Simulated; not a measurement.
# Cd2Si: a trial structure relaxed

Where does Cd2Si go from the start given, YCu2 type (Imma, No. 74)?

Method: DFT PBE, scalar-relativistic, plane waves, PAW.

### 1 The starting structure

The structure is orthorhombic, space group Imma (No. 74). Conventional cell: a = 4.685 Å, b = 7.494 Å, c = 7.942 Å, α = 90.00°, β = 90.00°, γ = 90.00°. Around Cd (site symmetry m) lie 4 Cd at 2.69 to 2.97 Å and 6 Si at 3.23 to 3.39 Å. Around Si (site symmetry mm2) lie 12 Cd at 3.23 to 3.39 Å.

As a file:

```
CELL_PARAMETERS angstrom
-2.34242 3.74690 3.97092
2.34242 -3.74690 3.97092
2.34242 3.74690 -3.97092
ATOMIC_POSITIONS crystal
Cd 0.21400 0.16200 0.05200
Cd 0.61000 0.16200 0.44800
Cd 0.78600 0.83800 0.94800
Cd 0.39000 0.83800 0.55200
Si 0.79600 0.54600 0.25000
Si 0.20400 0.45400 0.75000
```

### 2 Probe: one point at the start

input.yaml

```yaml
crystal:
  lattice:
    - [-2.3424220129, 3.7468964928, 3.9709164253]
    - [2.3424220129, -3.7468964928, 3.9709164253]
    - [2.3424220129, 3.7468964928, -3.9709164253]
  atoms:
    - { symbol: Cd, position: [0.214, 0.162, 0.052] }
    - { symbol: Cd, position: [0.61, 0.162, 0.448] }
    - { symbol: Cd, position: [0.786, 0.838, 0.948] }
    - { symbol: Cd, position: [0.39, 0.838, 0.552] }
    - { symbol: Si, position: [0.796, 0.546, 0.25] }
    - { symbol: Si, position: [0.204, 0.454, 0.75] }
basis:
  ecutwfc: 420
kpoints:
  mp_grid: { grid: [4, 4, 4] }
hamiltonian:
  xc: pbe
scf:
  occupations: { method: gaussian, width: 0.1 }
  lower_state_search: "off"
output:
  forces: true
  stress: true
  eigenvalues: true
```

Standard output, cut to the lines that bear on the results:

```text
[...]
SCF converged after 7 iterations
Free energy (F): -34285.962488 eV
[...]
E sigma→0 (E₀):  -34285.957279 eV
Entropy (-TS):   -0.010418 eV (-1.736 meV/atom)
Fermi energy:    10.436316 eV
[...]
--- Forces (eV/Å), atoms counted from 1 ---
  atom   1  Cd     0.00000000    -0.19124762     0.07882015
  atom   2  Cd     0.00000000     0.19124762     0.07882015
  atom   3  Cd    -0.00000000     0.19124762    -0.07882015
  atom   4  Cd    -0.00000000    -0.19124762    -0.07882015
  atom   5  Si     0.00000000     0.00000000    -0.09923415
  atom   6  Si    -0.00000000     0.00000000     0.09923415
[...]
--- Stress (GPa, compression-positive) ---
        1.339160       0.000000       0.000000
        0.000000      -3.406915      -0.000000
        0.000000      -0.000000       1.863943
  P = ⅓ Tr σ = -0.0679 GPa (-0.679 kbar)
--- Band table (eV; the first three rows and the last of 18) ---
[...]
```

Run time: 6 s. Hardware: 1 thread of an Arm CPU, shared host; peak memory 0.41 GiB.

From the probe: pressure -0.1 GPa, largest force 0.21 eV/Å, gap on this mesh none (metal). By this gap the next run takes a mesh of 10×10×10.

(Part 1 of 3 ends here.)
